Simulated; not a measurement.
# Sb2TeO2: what a guessed cell relaxes into

Where does this trial cell of Sb2TeO2 go when cell and atoms are let free?

Program: an electronic-structure code. Level of theory: DFT PBE, scalar-relativistic, plane waves, PAW. These are calculated values, not measurements.

## 1. The structure to begin with

The structure is trigonal, space group P-3m1 (No. 164). Conventional cell: a = 3.980 Å, b = 3.980 Å, c = 8.231 Å, α = 90.00°, β = 90.00°, γ = 120.00°. Sb (site symmetry 3m) is surrounded by 4 O at 2.34 to 2.42 Å. Around Te (site symmetry -3m) lie 6 Sb at 3.54 Å. Around O (site symmetry 3m) lie 4 Sb at 2.34 to 2.42 Å.

Structure file:

```cif
data_structure
_symmetry_space_group_name_H-M 'P 1'
_symmetry_Int_Tables_number 1
_cell_length_a 3.9797
_cell_length_b 3.9797
_cell_length_c 8.2312
_cell_angle_alpha 90.000
_cell_angle_beta 90.000
_cell_angle_gamma 120.000
_cell_volume 112.90
loop_
_atom_site_label
_atom_site_type_symbol
_atom_site_fract_x
_atom_site_fract_y
_atom_site_fract_z
_atom_site_occupancy
Sb1 Sb 0.66667 0.33333 0.67272 1
Sb2 Sb 0.33333 0.66667 0.32728 1
Te1 Te 0.00000 0.00000 0.00000 1
O1 O 0.66667 0.33333 0.37835 1
O2 O 0.33333 0.66667 0.62165 1
```

A structure generator made this guess: species swapped into a database cell of Yb2SeO2 (P-3m1, No. 164), with Sb on the Yb sites and Te on the Se sites. Its size is a rough estimate.

## 2. Probe: one point on a coarse mesh

The input, input.yaml:

```yaml
crystal:
  lattice:
    - [3.97969268, 0.0, 0.0]
    - [-1.98984634, 3.44651496, 0.0]
    - [0.0, 0.0, 8.23115505]
  atoms:
    - { symbol: Sb, position: [0.66666667, 0.33333333, 0.672719] }
    - { symbol: Sb, position: [0.33333333, 0.66666667, 0.327281] }
    - { symbol: Te, position: [0.0, 0.0, 0.0] }
    - { symbol: O, position: [0.66666667, 0.33333333, 0.37834999] }
    - { symbol: O, position: [0.33333333, 0.66666667, 0.62165001] }
basis:
  ecutwfc: 420
kpoints:
  mp_grid: { grid: [6, 6, 2] }
hamiltonian:
  xc: pbe
scf:
  occupations: { method: gaussian, width: 0.1 }
  lower_state_search: "off"
output:
  forces: true
  stress: true
  eigenvalues: true
```

On the command line:

```
> dft run input.yaml --threads 1 --pin off --max-ram 2560MiB --backend cpu --events-out ev --progress --plain --runs-dir out
```

The program printed, cut to the lines that bear on the results:

```text
[...]
SCF converged after 6 iterations
Free energy (F): -21081.175591 eV
[...]
E sigma→0 (E₀):  -21081.171865 eV
Entropy (-TS):   -0.007451 eV (-1.490 meV/atom)
Fermi energy:    9.130238 eV
[...]
--- Forces (eV/Å), atoms counted from 1 ---
  atom   1  Sb    -0.00000000    -0.00000000     1.07969439
  atom   2  Sb     0.00000000     0.00000000    -1.07969439
  atom   3  Te    -0.00000000    -0.00000000     0.00000000
  atom   4  O      0.00000000    -0.00000000     1.15836998
  atom   5  O     -0.00000000     0.00000000    -1.15836998
[...]
--- Stress (GPa, compression-positive) ---
       -3.026395      -0.000000      -0.000000
       -0.000000      -3.026395      -0.000000
       -0.000000      -0.000000      -7.632777
  P = ⅓ Tr σ = -4.5619 GPa (-45.619 kbar)
--- Band table (eV; the first three rows and the last of 14) ---
[...]
```

Run time: 3.3 s. Hardware: 1 thread of Arm Neoverse V1, shared host; peak memory 0.38 GiB.

Read-out: pressure -4.6 GPa, largest force 1.16 eV/Å, gap on this mesh none (metal). A cheap, loose relaxation comes first.

## 3. Rough relaxation on the coarse mesh

input.yaml: that of step 2 with these lines changed.

```diff
@@ -24 +24,6 @@
   eigenvalues: true
+relax:
+  adjacent_minimum: "off"
+  f_tol: 0.04
+  max_steps: 70
+  cell: { stress_tol: 0.4 }
```

On the command line:

```
> dft run input.yaml --threads 1 --pin off --max-ram 2560MiB --backend cpu --events-out ev --progress --plain --runs-dir out
```

The program printed:

```text
Warning: RAYON_NUM_THREADS=1 ignored (pool sized by the plan → 1); use --threads N
Engine: dft, aarch64-unknown-linux-gnu
Pseudopotentials: kind: paw
Pseudopotential: Sb, paw, valence charge 15, recommended cutoff 420 eV (normal), Sb.paw
Pseudopotential: Te, paw, valence charge 16, recommended cutoff 420 eV (normal), Te.paw
Pseudopotential: O, paw, valence charge 6, recommended cutoff 420 eV (normal), O.paw
Functional definition: PBE
  parameter kappa = 0.804
  parameter beta = 0.06672455060314922
  exchange = pbe_x(kappa = kappa, mu = beta*pi^2/3)
  correlation = pbe_c(beta = beta)
Crystal: 5 atoms, lattice volume = 112.899 Å³
Basis set: ecut = 420 eV, 2199 PW (Γ), exchange–correlation on 54×54×120 points (8 copies of the dense FFT grid, shifted against one another)
Bands: 35, of which v1, the nominal top of the filled ones, is band 29 counted from 1 (28 counted from 0)
Symmetry: 12 space group operations
Space group: P-3m1 (ITA 164), of the structure as read, at distance tolerance 4.8e-5 Å
k-points: 14 of 72
Non-local potential: Sb, projectors of the file, l = 0: 2, l = 1: 2, l = 2: 2, l = 3: 2
Non-local potential: Te, projectors of the file, l = 0: 2, l = 1: 2, l = 2: 2, l = 3: 2
Non-local potential: O, projectors of the file, l = 0: 2, l = 1: 2, l = 2: 1
PAW form: soft (Blöchl's): semilocal exchange-correlation on the pseudo side does not see the compensation charge
PAW one-centre angular grid: Sb, 590 points (default); XC on 64 Gauss nodes
PAW one-centre angular grid: Te, 590 points (default); XC on 64 Gauss nodes
PAW one-centre angular grid: O, 110 points (default); XC on 64 Gauss nodes
Initial density: superposition of atomic densities (neutral atoms: chi_scale 0, normalization atom), corrected by the library's trained network
Initial wavefunctions: pseudopotential atomic-orbital guess
Functional: x = pbe(κ = 0.804, μ = 0.2195149727645171), c = pbe(β = 0.06672455060314922)
SCF iter   1: F=—  HF=-21081.179444 eV  |F-HF|=—  |Δ(HF+E_count)|=         —  Δρ=5.26e-3  dr2=2.68e-2  ethr=1.77e-3  ⟨swp⟩=6.6  Hψ=2045  notcnv=0
preconditioner: auto → LDOS  [insulator: Δε(μ)=0.185 eV  Ē_g=7.306 eV  σ=0.100 eV  W_gap=0.81  n_scr=36 (ndim 8)  ℏωp=17.1 eV  f_vac=0.013  D(μ)=1.50/eV (n_scr^D=4)  ε∞_Penn≈6.5  β→1.0]
SCF iter   2: F=—  HF=-21081.185914 eV  |F-HF|=—  |Δ(HF+E_count)|=   6.47e-3  Δρ=6.72e-3  dr2=6.14e-2  ethr=4.63e-5  ⟨swp⟩=2.3  Hψ=927  notcnv=0  defer=14
SCF iter   3: F=—  HF=-21081.175656 eV  |F-HF|=—  |Δ(HF+E_count)|=   1.03e-2  Δρ=9.08e-4  dr2=7.11e-4  ethr=4.63e-5  ⟨swp⟩=2.0  Hψ=739  notcnv=0  defer=14
SCF iter   4: F=—  HF=-21081.175554 eV  |F-HF|=—  |Δ(HF+E_count)|=   1.03e-4  Δρ=1.34e-4  dr2=1.51e-5  ethr=1.23e-6  ⟨swp⟩=2.0  Hψ=661  notcnv=0  defer=14
SCF iter   5: F=—  HF=-21081.175590 eV  |F-HF|=—  |Δ(HF+E_count)|=   3.65e-5  Δρ=2.96e-5  dr2=1.75e-6  ethr=2.61e-8  ⟨swp⟩=2.0  Hψ=878  notcnv=0  defer=14
SCF iter   6: F=-21081.175591 eV  HF=-21081.175591 eV  |F-HF|=6.39e-8  |Δ(HF+E_count)|=   5.79e-7  Δρ=7.47e-6  dr2=8.54e-8  ethr=1.72e-10  ⟨swp⟩=7.9  Hψ=2472  notcnv=0
SCF 1 converged in 6 iterations: F = -21081.175591 eV  dr2 = 8.54e-8
relax step   1: F+E_penalty+E_count = -21081.17559082 eV  Δ(F+E_penalty+E_count) = +0.000e0 eV  max|allowed force component| = 1.158e0 eV/Å  Δτ_max = 0.0000 Å  P = -4.562 GPa  Ω = 112.899 Å³  (6 SCF iters, dr2 threshold 1.00e-7 eV, accepted)
Crystal: 5 atoms, lattice volume = 103.996 Å³
Basis set: ecut = 420 eV, 2091 PW (Γ), exchange–correlation on 54×54×120 points (8 copies of the dense FFT grid, shifted against one another)
Initial density: handed on by an earlier stage of this run
Initial wavefunctions: those handed on with the density
iter 1 solved again at ethr=2.72e-3 eV; its pass at ethr=3.10e-3 eV (dr2=1.58e0 eV) is discarded
SCF iter   1: F=—  HF=-21082.023213 eV  |F-HF|=—  |Δ(HF+E_count)|=         —  Δρ=2.22e-2  dr2=1.59e0  ethr=2.72e-3  ⟨swp⟩=1.0  Hψ=2474  notcnv=0
preconditioner: auto → LDOS  [metal: Δε(μ)=0.031 eV  Ē_g=9.611 eV  σ=0.100 eV  W_gap=0.17  n_scr=36 (ndim 8)  ℏωp=19.3 eV  f_vac=0.013  D(μ)=1.01/eV (n_scr^D=2)  β→1.0]
SCF iter   2: F=—  HF=-21082.352508 eV  |F-HF|=—  |Δ(HF+E_count)|=   3.29e-1  Δρ=3.50e-2  dr2=3.99e0  ethr=2.72e-3  ⟨swp⟩=3.9  Hψ=1067  notcnv=0  defer=2  recentre
SCF iter   3: F=—  HF=-21081.821197 eV  |F-HF|=—  |Δ(HF+E_count)|=   5.31e-1  Δρ=6.89e-3  dr2=1.54e-1  ethr=2.72e-3  ⟨swp⟩=3.0  Hψ=1012  notcnv=0  defer=16
SCF iter   4: F=—  HF=-21081.803356 eV  |F-HF|=—  |Δ(HF+E_count)|=   1.78e-2  Δρ=1.87e-3  dr2=3.60e-3  ethr=2.65e-4  ⟨swp⟩=2.0  Hψ=630  notcnv=0  defer=17
SCF iter   5: F=—  HF=-21081.802469 eV  |F-HF|=—  |Δ(HF+E_count)|=   8.87e-4  Δρ=4.52e-4  dr2=1.82e-4  ethr=6.21e-6  ⟨swp⟩=2.0  Hψ=751  notcnv=0  defer=17
SCF iter   6: F=—  HF=-21081.802486 eV  |F-HF|=—  |Δ(HF+E_count)|=   1.66e-5  Δρ=1.50e-4  dr2=4.28e-5  ethr=3.14e-7  ⟨swp⟩=2.0  Hψ=666  notcnv=0  defer=17
SCF iter   7: F=—  HF=-21081.802492 eV  |F-HF|=—  |Δ(HF+E_count)|=   6.27e-6  Δρ=4.25e-5  dr2=2.56e-6  ethr=7.39e-8  ⟨swp⟩=2.0  Hψ=599  notcnv=0  defer=17
SCF iter   8: F=-21081.802494 eV  HF=-21081.802494 eV  |F-HF|=8.43e-8  |Δ(HF+E_count)|=   1.65e-6  Δρ=8.43e-6  dr2=1.28e-7  ethr=8.62e-10  ⟨swp⟩=11.1  Hψ=2334  notcnv=0
SCF 2 converged in 8 iterations: F = -21081.802494 eV  dr2 = 1.28e-7
relax step   2: F+E_penalty+E_count = -21081.80249383 eV  Δ(F+E_penalty+E_count) = -6.269e-1 eV  max|allowed force component| = 2.667e-1 eV/Å  Δτ_max = 0.1948 Å  P = -3.166 GPa  Ω = 103.996 Å³  energy of the carried Pulay correction = +1.378e-2 eV  (8 SCF iters, dr2 threshold 5.00e-7 eV, accepted)
Crystal: 5 atoms, lattice volume = 98.172 Å³
Basis set: ecut = 420 eV, 1921 PW (Γ), exchange–correlation on 54×54×120 points (8 copies of the dense FFT grid, shifted against one another)
iter 1 solved again at ethr=1.92e-4 eV; its pass at ethr=3.10e-3 eV (dr2=1.11e-1 eV) is discarded
SCF iter   1: F=—  HF=-21081.987963 eV  |F-HF|=—  |Δ(HF+E_count)|=         —  Δρ=4.63e-3  dr2=1.13e-1  ethr=1.92e-4  ⟨swp⟩=1.0  Hψ=2392  notcnv=0
preconditioner: auto → Resta (q_TF=auto, 2.499 Å⁻¹)  ε∞=4.9  [insulator: Δε(μ)=0.195 eV  Ē_g=10.067 eV  σ=0.100 eV  W_gap=0.83  n_scr=22 (ndim 8)  ℏωp=19.8 eV  f_vac=0.018  D(μ)=0.30/eV (n_scr^D=0)  ε∞_Penn≈4.9]
SCF iter   2: F=—  HF=-21081.971077 eV  |F-HF|=—  |Δ(HF+E_count)|=   1.69e-2  Δρ=2.69e-3  dr2=8.10e-3  ethr=1.92e-4  ⟨swp⟩=2.1  Hψ=589  notcnv=0
preconditioner: auto → LDOS  [metal: Δε(μ)=0.068 eV  Ē_g=10.073 eV  σ=0.100 eV  W_gap=0.36  n_scr=22 (ndim 8)  ℏωp=19.8 eV  f_vac=0.018  D(μ)=0.71/eV (n_scr^D=2)  β→1.0]
SCF iter   3: F=—  HF=-21081.971398 eV  |F-HF|=—  |Δ(HF+E_count)|=   3.22e-4  Δρ=3.18e-3  dr2=1.05e-2  ethr=1.40e-5  ⟨swp⟩=2.0  Hψ=734  notcnv=0
SCF iter   4: F=—  HF=-21081.969835 eV  |F-HF|=—  |Δ(HF+E_count)|=   1.56e-3  Δρ=1.06e-3  dr2=1.13e-3  ethr=1.40e-5  ⟨swp⟩=2.0  Hψ=669  notcnv=0
SCF iter   5: F=—  HF=-21081.969640 eV  |F-HF|=—  |Δ(HF+E_count)|=   1.95e-4  Δρ=1.62e-4  dr2=2.58e-5  ethr=1.94e-6  ⟨swp⟩=2.0  Hψ=603  notcnv=0
SCF iter   6: F=—  HF=-21081.969652 eV  |F-HF|=—  |Δ(HF+E_count)|=   1.13e-5  Δρ=2.11e-5  dr2=4.62e-7  ethr=8.62e-10  ⟨swp⟩=6.9  Hψ=2710  notcnv=0
SCF iter   7: F=-21081.969652 eV  HF=-21081.969652 eV  |F-HF|=4.03e-8  |Δ(HF+E_count)|=   2.74e-7  Δρ=6.16e-6  dr2=7.01e-8  ethr=7.97e-10  ⟨swp⟩=3.4  Hψ=1940  notcnv=0
SCF 3 converged in 7 iterations: F = -21081.969652 eV  dr2 = 7.01e-8
relax step   3: F+E_penalty+E_count = -21081.96965200 eV  Δ(F+E_penalty+E_count) = -1.672e-1 eV  max|allowed force component| = 4.445e-2 eV/Å  Δτ_max = 0.0279 Å  P = +1.477 GPa  Ω = 98.172 Å³  energy of the carried Pulay correction = +2.343e-2 eV  (7 SCF iters, dr2 threshold 5.00e-7 eV, accepted)
[... 12 lines left out ...]
relax step   4: F+E_penalty+E_count = -21082.05300578 eV  Δ(F+E_penalty+E_count) = -8.335e-2 eV  max|allowed force component| = 3.754e-1 eV/Å  Δτ_max = 0.0405 Å  P = +1.864 GPa  Ω = 97.794 Å³  energy of the carried Pulay correction = +2.407e-2 eV  (7 SCF iters, dr2 threshold 5.00e-7 eV, accepted)
[... 11 lines left out ...]
relax step   5: F+E_penalty+E_count = -21082.07558604 eV  Δ(F+E_penalty+E_count) = -2.258e-2 eV  max|allowed force component| = 1.628e-1 eV/Å  Δτ_max = 0.0454 Å  P = +0.077 GPa  Ω = 100.573 Å³  energy of the carried Pulay correction = +1.939e-2 eV  (6 SCF iters, dr2 threshold 5.00e-7 eV, accepted)
[... 9 lines left out ...]
relax step   6: F+E_penalty+E_count = -21082.07933232 eV  Δ(F+E_penalty+E_count) = -3.746e-3 eV  max|allowed force component| = 4.783e-2 eV/Å  Δτ_max = 0.0170 Å  P = +0.038 GPa  Ω = 100.684 Å³  energy of the carried Pulay correction = +1.920e-2 eV  (5 SCF iters, dr2 threshold 5.00e-7 eV, accepted)
[... 10 lines left out ...]
relax step   7: F+E_penalty+E_count = -21082.07936628 eV  Δ(F+E_penalty+E_count) = -3.396e-5 eV  max|allowed force component| = 9.407e-3 eV/Å  Δτ_max = 0.0078 Å  P = -0.012 GPa  Ω = 100.845 Å³  energy of the carried Pulay correction = +1.894e-2 eV  (6 SCF iters, dr2 threshold 1.43e-7 eV, accepted)
Basis set: ecut = 420 eV, 1979 PW (Γ), exchange–correlation on 60×60×96 points (8 copies of the dense FFT grid, shifted against one another)
Initial wavefunctions: pseudopotential atomic-orbital guess (no wavefunctions were taken with the density)
iter 1 solved again at ethr=3.38e-7 eV; its pass at ethr=3.10e-3 eV (dr2=1.96e-4 eV) is discarded
SCF iter   1: F=—  HF=-21082.073702 eV  |F-HF|=—  |Δ(HF+E_count)|=         —  Δρ=3.32e-4  dr2=1.19e-5  ethr=3.38e-7  ⟨swp⟩=3.1  Hψ=3404  notcnv=0
preconditioner: auto → Resta (q_TF=auto, 2.488 Å⁻¹)  ε∞=4.8  [insulator: Δε(μ)=0.241 eV  Ē_g=9.995 eV  σ=0.100 eV  W_gap=0.88  n_scr=22 (ndim 8)  ℏωp=19.6 eV  f_vac=0.025  D(μ)=0.18/eV (n_scr^D=0)  ε∞_Penn≈4.8]
SCF iter   2: F=—  HF=-21082.073885 eV  |F-HF|=—  |Δ(HF+E_count)|=   1.83e-4  Δρ=1.70e-4  dr2=4.49e-6  ethr=2.06e-8  ⟨swp⟩=2.0  Hψ=689  notcnv=0
SCF iter   3: F=—  HF=-21082.073942 eV  |F-HF|=—  |Δ(HF+E_count)|=   5.75e-5  Δρ=6.62e-5  dr2=1.35e-6  ethr=7.73e-9  ⟨swp⟩=2.0  Hψ=685  notcnv=0
SCF iter   4: F=—  HF=-21082.073949 eV  |F-HF|=—  |Δ(HF+E_count)|=   6.51e-6  Δρ=5.04e-6  dr2=9.93e-9  ethr=2.33e-9  ⟨swp⟩=2.0  Hψ=685  notcnv=0
SCF iter   5: F=-21082.073949 eV  HF=-21082.073949 eV  |F-HF|=8.73e-11  |Δ(HF+E_count)|=   1.41e-8  Δρ=6.88e-7  dr2=4.50e-10  ethr=5.52e-12  ⟨swp⟩=5.9  Hψ=1940  notcnv=0
SCF 8 converged in 5 iterations: F = -21082.073949 eV  dr2 = 4.50e-10
relax step   8: F+E_penalty+E_count = -21082.07394857 eV  Δ(F+E_penalty+E_count) = +5.418e-3 eV  max|allowed force component| = 9.230e-3 eV/Å  Δτ_max = 0.0000 Å  P = -0.106 GPa  Ω = 100.845 Å³  stress off target by 1.53e-1 GPa  SCF on the basis re-selected at this cell (its energy is not comparable with the rows above)  (5 SCF iters)
basis re-selected at this cell: Δ(F+E_penalty+E_count) = +5.418e-3 eV, ΔP = -0.094 GPa vs the last step (what re-selecting the basis moved, of the pressure what is left beyond the Pulay correction that the steps carried, after the strain that the cell walked since its last selection, with what the two solves' SCF thresholds leave and, on support functions, any second-order correction that the steps lacked; it is no measure of the basis error at this ecutwfc). The dense FFT grid was sized anew with the basis: this SCF ran on 30×30×48 points, the steps before it on 27×27×60, so part of this shift can come from that change (see relax.cell in the input reference). This SCF's stress stands 1.53e-1 GPa from its target on what of the cell is left free (relax.cell.stress_tol is 4.00e-1 GPa) and its largest allowed force component is 9.23e-3 eV/Å (relax.f_tol is 4.00e-2 eV/Å): within both
SCF converged after 5 iterations
Free energy (F): -21082.073949 eV
Harris-Foulkes:  -21082.073949 eV  (|F-HF|=8.73e-11)
Internal energy: -21082.073061 eV  (E = F + TS)
E sigma→0 (E₀):  -21082.073505 eV
Entropy (-TS):   -0.000888 eV (-0.178 meV/atom)
Fermi energy:    10.347519 eV
--- Per-component energies (eV) ---
  E_band       = -560.509597
  E_kinetic    = 940.268993
  E_local      = -4809.558405  (includes V_loc(G=0)·N_el)
  E_nonlocal   = 507.957948
  E_hartree    = 2358.738880
  E_xc         = -548.720451
  E_vxc        = -484.653416  (∫ρ·V_xc dr)
  E_paw        = -14124.316879  (= ΣΔE_a)
  E_vpaw       = -1432.006639  (= ΣTr[D̂ρ^β])
  E_aug_tail   = 0.004527  (compensation charges beyond the density's cutoff)
  E_ewald      = -5406.447675
  E_smearing   = -0.000888  (= −TS)
  E_closure    = 0.000000  (closes the sum)
  Σ components = -21082.073949   (vs F -21082.073949, Δ=0.00e0)
--- Forces (eV/Å), atoms counted from 1 ---
  atom   1  Sb     0.00000000     0.00000000    -0.00922967
  atom   2  Sb     0.00000000    -0.00000000     0.00922967
  atom   3  Te     0.00000000    -0.00000000     0.00000000
  atom   4  O     -0.00000000     0.00000000    -0.00606212
  atom   5  O      0.00000000    -0.00000000     0.00606212
  max |Σ_I F_I| component: 3.70e-17 eV/Å
--- Stress (GPa, compression-positive) ---
       -0.082077      -0.000000       0.000000
       -0.000000      -0.082077       0.000000
        0.000000       0.000000      -0.152885
  P = ⅓ Tr σ = -0.1057 GPa (-1.057 kbar)
--- Band table (eV; the first three rows and the last of 14) ---
  k-point 0: bands = ["-26.0736", "-26.0608", "-26.0608", "-26.0142", "-26.0142", "-19.6276", "-19.6276", "-19.6257", "-19.6257", "-19.5934", "-19.5825", "-19.5825", "-19.5731", "-19.5669", "-19.5669", "-9.3126", "-7.7188", "-1.7194", "0.1688", "3.6479", "5.2114", "5.2114", "5.3806", "6.7512", "6.7512", "6.7755", "9.6351", "9.6351", "10.2562", "12.3884", "12.3884", "12.4026", "12.5015", "12.5015", "14.0364"]
  k-point 1: bands = ["-26.0736", "-26.0608", "-26.0608", "-26.0142", "-26.0142", "-19.6275", "-19.6275", "-19.6259", "-19.6259", "-19.5937", "-19.5828", "-19.5828", "-19.5728", "-19.5665", "-19.5665", "-9.3065", "-7.7281", "-1.9931", "1.7679", "1.9564", "4.6674", "5.2173", "5.2173", "6.7454", "6.7454", "8.3936", "9.7957", "9.7957", "10.1731", "11.2830", "11.2830", "12.5672", "13.2084", "13.7228", "13.7228"]
  k-point 2: bands = ["-26.0732", "-26.0611", "-26.0609", "-26.0142", "-26.0133", "-19.6294", "-19.6275", "-19.6249", "-19.6232", "-19.5925", "-19.5835", "-19.5797", "-19.5758", "-19.5664", "-19.5656", "-9.1854", "-7.7592", "-1.5010", "0.1383", "3.0159", "4.9535", "5.1428", "5.3420", "6.6934", "6.7491", "7.1583", "8.9298", "9.4850", "9.5062", "11.5102", "11.9035", "12.6320", "13.5661", "13.6810", "14.7581"]
  k-point 13: bands = ["-26.0716", "-26.0617", "-26.0617", "-26.0121", "-26.0121", "-19.6289", "-19.6289", "-19.6210", "-19.6180", "-19.5888", "-19.5884", "-19.5884", "-19.5676", "-19.5636", "-19.5636", "-8.3200", "-8.3200", "-0.1890", "0.5333", "0.5333", "3.3310", "5.6796", "5.6796", "6.1127", "6.3676", "6.3676", "8.0279", "8.7583", "8.7583", "12.2745", "12.3954", "12.3954", "14.5669", "14.6988", "14.6988"]
--- Relaxed structure (7 steps of the walk, 7 accepted, 1 SCFs on fresh bases) ---
  F+E_penalty+E_count = -21082.07394857 eV   max|allowed force component| = 9.230e-3 eV/Å   (the final SCF, on the basis selected at the relaxed cell)
  cell:  # Å, volume = 100.8450 Å³
    - [4.043070353784745, -2.114455727147564e-34, -6.052222841160319e-17]
    - [-2.0215351768923724, 3.5014016356653266, 3.0261114205801594e-17]
    - [-1.2517746622514985e-16, 1.4650574309787444e-32, 7.123629456797379]
  atoms:
    - { symbol: Sb, position: [0.6666666666666665, 0.3333333333333333, 0.6984206164463556] }
    - { symbol: Sb, position: [0.3333333333333333, 0.6666666666666666, 0.3015793835536443] }
    - { symbol: Te, position: [-1.8966769369536094e-34, -1.8626834804642776e-36, 2.3398052067883665e-35] }
    - { symbol: O, position: [0.6666666666666665, 0.3333333333333333, 0.39358068473382707] }
    - { symbol: O, position: [0.3333333333333333, 0.6666666666666666, 0.6064193152661731] }
```

Wall time 30 s (1 thread of Arm Neoverse V1, shared host); peak memory 0.4 GiB.

The steps of the relaxation:

| step | energy from step 1 (eV/cell) | largest force component (eV/Å) | pressure (GPa) | volume (Å³) |
| --- | --- | --- | --- | --- |
| 1 | 0.0000 | 1.1584 | -4.56 | 112.90 |
| 2 | -0.6269 | 0.2667 | -3.17 | 104.00 |
| 3 | -0.7941 | 0.0445 | 1.48 | 98.17 |
| 4 | -0.8774 | 0.3754 | 1.86 | 97.79 |
| 5 | -0.9000 | 0.1628 | 0.08 | 100.57 |
| 6 | -0.9037 | 0.0478 | 0.04 | 100.68 |
| 7 | -0.9038 | 0.0094 | -0.01 | 100.85 |
| 8 | -0.8984 | 0.0092 | -0.11 | 100.85 |

Step 1 is the start. Step 8 repeats the geometry before it on a plane-wave basis chosen anew for that cell, so its energy need not be comparable with the rows above.

|  | before | after | change |
| --- | --- | --- | --- |
| a (Å) | 3.980 | 4.043 | +1.6 % |
| b (Å) | 3.980 | 4.043 | +1.6 % |
| c (Å) | 8.231 | 7.124 | -13.5 % |
| volume (Å³/atom) | 22.58 | 20.17 | -10.7 % |
| shortest distance (Å) | 2.336 | 2.172 | -7.0 % |
| space group (0.01 Å) | P-3m1 | P-3m1 | same |

Forces and stress were held to the start's 12 operations: a distortion of lower symmetry was not tested.

(Continued in part 2 of 2.)
